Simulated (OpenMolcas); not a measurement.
# CH4F2Si (SMILES C[SiH](F)F), step by step

Aim: the energy (HF/ANO-RCC-MB), then a single-point energy (CASSCF(2,2)/ANO-RCC-VDZP), then an energy scan (CASPT2(2,2)/ANO-RCC-VDZP), then the energy along one coordinate (SC-NEVPT2(2,2)/ANO-RCC-VDZP), then the energy along one coordinate (MC-PDFT[tPBE](2,2)/ANO-RCC-VDZP) of CH4F2Si. 

The calculation is run with OpenMolcas 26.06.

## Step 1: The structure to begin with

The species is CH4F2Si (8 atoms), meant as a singlet with charge 0. As SMILES, `C[SiH](F)F`. The shape is that of a PBE0-D4/def2-TZVP optimisation.

Bond lengths: C1–Si2 1.840 Å, Si2–F3 1.591 Å, Si2–F4 1.591 Å, C1–H5 1.092 Å, C1–H6 1.093 Å, C1–H7 1.093 Å, Si2–H8 1.477 Å. Some angles: C1–Si2–F3 109.8°, C1–Si2–F4 109.8°, F3–Si2–F4 106.8°, C1–Si2–H8 114.8°, F3–Si2–H8 107.6°, F4–Si2–H8 107.6°, Si2–C1–H5 110.7°, Si2–C1–H6 110.6°, Si2–C1–H7 110.6°, H5–C1–H6 108.3°.

## Step 2: A single-point energy at HF/ANO-RCC-MB (DKH2) (run 1)

Input file mol.xyz:

```xyz
8

C     -0.387100     0.881700    -0.174700
Si     0.329300    -0.775200     0.180600
F      1.916300    -0.678300     0.226700
F     -0.035400    -1.783900    -0.994000
H     -0.013400     1.269000    -1.125400
H     -0.122700     1.591000     0.613300
H     -1.476800     0.824400    -0.231400
H     -0.118100    -1.385700     1.449000
```

Input file step1.inp:

```
* CH4F2Si Hartree-Fock
>>> EXPORT MOLCAS_PRINT=2
&GATEWAY
Coord=mol.xyz
Basis=ANO-RCC-MB
Group=NoSym
&SEWARD
&SCF
PrOrbitals=0
&LOCALISATION
Occupied
Freeze
Pipek-Mezey
&LOCALISATION
FileOrb=$Project.LocOrb
Virtual
Pipek-Mezey
```

Launch:

```sh
export MOLCAS_MEM=1860
pymolcas step1.inp > step1.log
```

What it wrote:

```text
--- Start Module: gateway ---
[...]
--- Stop Module: gateway /rc=_RC_ALL_IS_WELL_ ---
[...]
      Basis functions           28
[...]
       Convergence after   9 Iterations
[...]
::    Total SCF energy                               -528.7048479131
[...]
      Total spin, S                                     0.0000000000
[...]
      Total electronic charge=   42.000000
      Total            charge=   -0.000000
[...]
      Dipole Moment (debye):
      Origin of the operator (angstrom)=    0.4702   -0.6776   -0.1330
                   X= -1.6545E+00               Y=  1.6783E+00               Z=  1.1251E+00           Total=  2.6115E+00
      Quadrupole Moment (debye*angstrom):
[...]
--- Start Module: localisation ---
[...]
--- Stop Module: localisation /rc=_RC_ALL_IS_WELL_ ---
--- Start Module: localisation ---
[...]
--- Stop Module: localisation /rc=_RC_ALL_IS_WELL_ ---
[...]
```

Wall time 3.6 s (1 thread of Intel Xeon Platinum 8375C at 2.90GHz (Ice Lake), shared host); peak memory 0.38 GiB.

## Step 3: A single-point energy at CASSCF(2,2)/ANO-RCC-VDZP (DKH2, RICD fitting) (run 2)

mol.xyz is that of step 2.

Input file step2.input:

```
* CH4F2Si CASSCF

&GATEWAY
 Coord
 mol.xyz
 Basis
 ANO-RCC-MB
 Group
 NoSym

&SEWARD

&RASSCF
 FileOrb
 $CurrDir/step1.LocOrb
 Alter
 1
 1 22 25
 Spin
 1
 Nactel
 2 0 0
 Inactive
 20
 Ras2
 2
 OrbListing
 Nothing
>>> COPY $Project.RunFile RUNFIL1
>>> COPY $Project.RasOrb INPORB

&GATEWAY
 Coord
 mol.xyz
 Basis
 ANO-RCC-VDZP
 Group
 NoSym
 RICD

&SEWARD
>>> COPY $Project.RunFile RUNFIL2

&EXPBAS

&RASSCF
 FileOrb
 $Project.ExpOrb
 Spin
 1
 Nactel
 2 0 0
 Inactive
 20
 Ras2
 2
 OrbListing
 Nothing
```

Launch:

```sh
export MOLCAS_MEM=1860
pymolcas step2.input > step2.log
```

What it wrote:

```text
--- Start Module: gateway ---
[...]
--- Stop Module: gateway /rc=_RC_ALL_IS_WELL_ ---
[...]
      Basis functions           28
[...]
      Number of active orbitals                  2
[...]
      Spin quantum number                      0.0
[...]
      Active orbitals                            2
[...]
      Number of CSFs                             3
[...]
      Number of root(s) required                 1
[...]
      Convergence after  9 iterations
[...]
      printout of CI-coefficients larger than  0.05 for root  1
      energy=    -528.717945
      conf/sym  11     Coeff  Weight
             1  20   0.99455 0.98913
             3  02  -0.10425 0.01087
      Natural orbitals and occupation numbers for root  1
      sym 1:   1.978262   0.021738
      ************************************************************************************************************************
      *                                                    Final results                                                     *
[...]
::    RASSCF root number  1 Total energy:   -528.71794468
[...]
      Basis functions           80
[...]
--- Start Module: expbas ---
[...]
--- Stop Module: expbas /rc=_RC_ALL_IS_WELL_ ---
--- Start Module: rasscf ---
[...]
      Convergence after 15 iterations
[...]
      Natural orbitals and occupation numbers for root  1
      sym 1:   1.982417   0.017583
      ************************************************************************************************************************
      *                                                    Final results                                                     *
[...]
::    RASSCF root number  1 Total energy:   -529.05422609
[...]
      Total electronic charge=   42.000000
      Total            charge=   -0.000000
[...]
      Dipole Moment (debye):
      Origin of the operator (angstrom)=    0.4702   -0.6776   -0.1330
                   X= -1.6594E+00               Y=  1.7785E+00               Z=  1.0424E+00           Total=  2.6464E+00
      Quadrupole Moment (debye*angstrom):
[...]
--- Stop Module: rasscf /rc=_RC_ALL_IS_WELL_ ---
[...]
```

Run time: 11 s. Hardware: 1 thread of Intel Xeon Platinum 8375C at 2.90GHz (Ice Lake), shared host; peak memory 0.38 GiB.

## Step 4: The energy along one coordinate at CASPT2(2,2)/ANO-RCC-VDZP (DKH2, RICD fitting, ipea shift 0.25 Eh, pt2 variant SS) (run 3)

Input file step3.input:

```
* CH4F2Si CASPT2
>>> COPY $CurrDir/step2.RasOrb $Project.RasOrb
>>> ForEach K in (1, 2, 3, 4, 5, 6, 7, 8, 9)

&GATEWAY
 Coord = $CurrDir/point$K.xyz
 Basis = ANO-RCC-VDZP
 Group = NoSym
 RICD

&SEWARD

&RASSCF
 FileOrb = $Project.RasOrb
 Spin = 1
 Nactel = 2 0 0
 Inactive = 20
 Ras2 = 2
 OrbListing = Nothing

&CASPT2
 Imaginary = 0.2
 Frozen = 8
>>> EndDo
```

Launch:

```sh
export MOLCAS_MEM=1860
pymolcas step3.input > step3.log
```

What it wrote (excerpt; [...] marks lines left out):

```text
[...]
      Basis functions           80
[...]
      Number of active orbitals                  2
[...]
      Spin quantum number                      0.0
[...]
      Active orbitals                            2
[...]
      Number of CSFs                             3
[...]
      Number of root(s) required                 1
[...]
      Convergence after 10 iterations
[...]
      Natural orbitals and occupation numbers for root  1
      sym 1:   1.988242   0.011758
      ************************************************************************************************************************
      *                                                    Final results                                                     *
[...]
::    RASSCF root number  1 Total energy:   -529.04315462
[...]
      E2 (Variational):          -0.6230142671
[...]
::    CASPT2 Root  1     Total energy:   -529.66616888
[...]
      Convergence after 10 iterations
[...]
      Natural orbitals and occupation numbers for root  1
      sym 1:   1.982420   0.017580
      ************************************************************************************************************************
      *                                                    Final results                                                     *
[...]
      Convergence after  9 iterations
[...]
      Natural orbitals and occupation numbers for root  1
      sym 1:   1.806007   0.193993
      ************************************************************************************************************************
      *                                                    Final results                                                     *
[...]
      Convergence after  9 iterations
[...]
      Natural orbitals and occupation numbers for root  1
      sym 1:   1.609172   0.390828
      ************************************************************************************************************************
      *                                                    Final results                                                     *
[...]
      Convergence after 11 iterations
[...]
::    RASSCF root number  1 Total energy:   -528.91202435
[...]
::    CASPT2 Root  1     Total energy:   -529.52656972
[...]
      Convergence after  8 iterations
[...]
::    RASSCF root number  1 Total energy:   -528.90776024
[...]
      E2 (Variational):          -0.6135755500
[...]
::    CASPT2 Root  1     Total energy:   -529.52133579
[...]
```

Wall time 57 s (1 thread of Intel Xeon Platinum 8375C at 2.90GHz (Ice Lake), shared host); peak memory 0.085 GiB.

The scan, from its lowest point:

```
H8–Si2 (Å)  energy (kJ/mol)
     1.329             26.7
     1.477              0.0
     1.625             15.3
     1.846             73.8
     2.142            168.8
     2.511            270.6
     2.954            349.0
     3.545            393.2
     4.431            406.9
```

## Step 5: An energy scan at SC-NEVPT2(2,2)/ANO-RCC-VDZP (DKH2, RICD fitting, pt2 variant SC-NEVPT2) (run 4)

Input file step4.input:

```
>>> COPY $CurrDir/step2.RasOrb $Project.RasOrb
>>> ForEach K in (1, 2, 3, 4, 5, 6, 7, 8, 9)
&GATEWAY
Coord
$CurrDir/point$K.xyz
Basis
ANO-RCC-VDZP
Group
NoSym
RICD
&SEWARD
&RASSCF
FileOrb
$Project.RasOrb
Spin
1
Nactel
2 0 0
Inactive
20
Ras2
2
OrbListing
Nothing
&CASPT2
SC-NEVPT2
Frozen
8
>>> EndDo
```

Launch:

```sh
export MOLCAS_MEM=1860
pymolcas step4.input > step4.log
```

What it wrote (excerpt; [...] marks lines left out):

```text
[...]
      Basis functions           80
[...]
      Number of active orbitals                  2
[...]
      Spin quantum number                      0.0
[...]
      Active orbitals                            2
[...]
      Number of CSFs                             3
[...]
      Number of root(s) required                 1
[...]
      Convergence after 10 iterations
[...]
      Natural orbitals and occupation numbers for root  1
      sym 1:   1.988242   0.011758
      ************************************************************************************************************************
      *                                                    Final results                                                     *
[...]
::    RASSCF root number  1 Total energy:   -529.04315462
[...]
      E2 (Variational):          -0.6159112459
[...]
::    SC-NEVPT2 Root  1     Total energy:   -529.65905537
[...]
      Convergence after 10 iterations
[...]
      Natural orbitals and occupation numbers for root  1
      sym 1:   1.982420   0.017580
      ************************************************************************************************************************
      *                                                    Final results                                                     *
[...]
      Convergence after  9 iterations
[...]
      Natural orbitals and occupation numbers for root  1
      sym 1:   1.806007   0.193993
      ************************************************************************************************************************
      *                                                    Final results                                                     *
[...]
      Convergence after  9 iterations
[...]
      Natural orbitals and occupation numbers for root  1
      sym 1:   1.609172   0.390828
      ************************************************************************************************************************
      *                                                    Final results                                                     *
[...]
      Convergence after 11 iterations
[...]
::    RASSCF root number  1 Total energy:   -528.91202435
[...]
::    SC-NEVPT2 Root  1     Total energy:   -529.52437067
[...]
      Convergence after  8 iterations
[...]
::    RASSCF root number  1 Total energy:   -528.90776024
[...]
      E2 (Variational):          -0.6117374138
[...]
::    SC-NEVPT2 Root  1     Total energy:   -529.51949765
[...]
```

Run time: 54 s. Hardware: 1 thread of Intel Xeon Platinum 8375C at 2.90GHz (Ice Lake), shared host; peak memory 0.085 GiB.

The scan, from its lowest point:

```
H8–Si2 (Å)  energy (kJ/mol)
     1.329             29.0
     1.477              0.0
     1.625             13.6
     1.846             70.2
     2.142            163.3
     2.511            263.5
     2.954            340.3
     3.545            382.6
     4.431            395.4
```

## Step 6: An energy scan at MC-PDFT[tPBE](2,2)/ANO-RCC-VDZP (DKH2, RICD fitting) (run 5)

Input file step5.input:

```
>>> COPY $CurrDir/step2.RasOrb $Project.RasOrb
>>> ForEach K in (1, 2, 3, 4, 5, 6, 7, 8, 9)
&GATEWAY
COORD
$CurrDir/point$K.xyz
BASIS
ANO-RCC-VDZP
GROUP
NoSym
RICD
&SEWARD
&RASSCF
FILEORB
$Project.RasOrb
SPIN
1
NACTEL
2 0 0
INACTIVE
20
RAS2
2
ORBLISTING
Nothing
&MCPDFT
KSDFT
T:PBE
>>> EndDo
```

Launch:

```sh
export MOLCAS_MEM=1860
pymolcas step5.input > step5.log
```

What it wrote (excerpt; [...] marks lines left out):

```text
--- Start Module: gateway ---
[...]
      Basis functions           80
[...]
      Number of active orbitals                  2
[...]
      Spin quantum number                      0.0
[...]
      Active orbitals                            2
[...]
      Number of CSFs                             3
[...]
      Number of root(s) required                 1
[...]
      Convergence after 10 iterations
[...]
      Natural orbitals and occupation numbers for root  1
      sym 1:   1.988242   0.011758
      ************************************************************************************************************************
      *                                                    Final results                                                     *
[...]
::    RASSCF root number  1 Total energy:   -529.04315462
[...]
::    MCPDFT root number  1 Total energy:   -530.29678712
[...]
      Convergence after 10 iterations
[...]
      Natural orbitals and occupation numbers for root  1
      sym 1:   1.982420   0.017580
      ************************************************************************************************************************
      *                                                    Final results                                                     *
[...]
      Convergence after  9 iterations
[...]
      Natural orbitals and occupation numbers for root  1
      sym 1:   1.806007   0.193993
      ************************************************************************************************************************
      *                                                    Final results                                                     *
[...]
      Convergence after  9 iterations
[...]
      Natural orbitals and occupation numbers for root  1
      sym 1:   1.609172   0.390828
      ************************************************************************************************************************
      *                                                    Final results                                                     *
[...]
      Convergence after 11 iterations
[...]
::    RASSCF root number  1 Total energy:   -528.91202435
[...]
::    MCPDFT root number  1 Total energy:   -530.15424796
[...]
      Convergence after  8 iterations
[...]
::    RASSCF root number  1 Total energy:   -528.90776024
[...]
      Total electronic charge=   42.000000
      Total            charge=   -0.000000
[...]
::    MCPDFT root number  1 Total energy:   -530.14957864
[...]
```

Wall time 61 s (1 thread of Intel Xeon Platinum 8375C at 2.90GHz (Ice Lake), shared host); peak memory 0.085 GiB.

The scan, from its lowest point:

```
H8–Si2 (Å)  energy (kJ/mol)
     1.329             28.9
     1.477              0.0
     1.625             12.9
     1.846             68.3
     2.142            161.7
     2.511            267.0
     2.954            353.6
     3.545            403.2
     4.431            415.4
```

## Step 7: Summary of results

| quantity | value |
| --- | --- |
| run 1, HF/ANO-RCC-MB: total energy | -528.70485 Eh |
| run 1, HF/ANO-RCC-MB: dipole moment | 2.61 D |
| run 1, HF/ANO-RCC-MB: HOMO energy | -13.76 eV |
| run 1, HF/ANO-RCC-MB: LUMO energy | 6.92 eV |
| run 1, HF/ANO-RCC-MB: HOMO–LUMO gap | 20.68 eV |
| run 2, CASSCF(2,2)/ANO-RCC-VDZP: total energy | -529.05423 Eh |
| run 2, CASSCF(2,2)/ANO-RCC-VDZP: dipole moment (CASSCF density) | 2.65 D |
| run 3, CASPT2(2,2)/ANO-RCC-VDZP: lowest energy of the scan | -529.67633 Eh |
| run 4, SC-NEVPT2(2,2)/ANO-RCC-VDZP: lowest energy of the scan | -529.67009 Eh |
| run 5, MC-PDFT[tPBE](2,2)/ANO-RCC-VDZP: lowest energy of the scan | -530.30780 Eh |
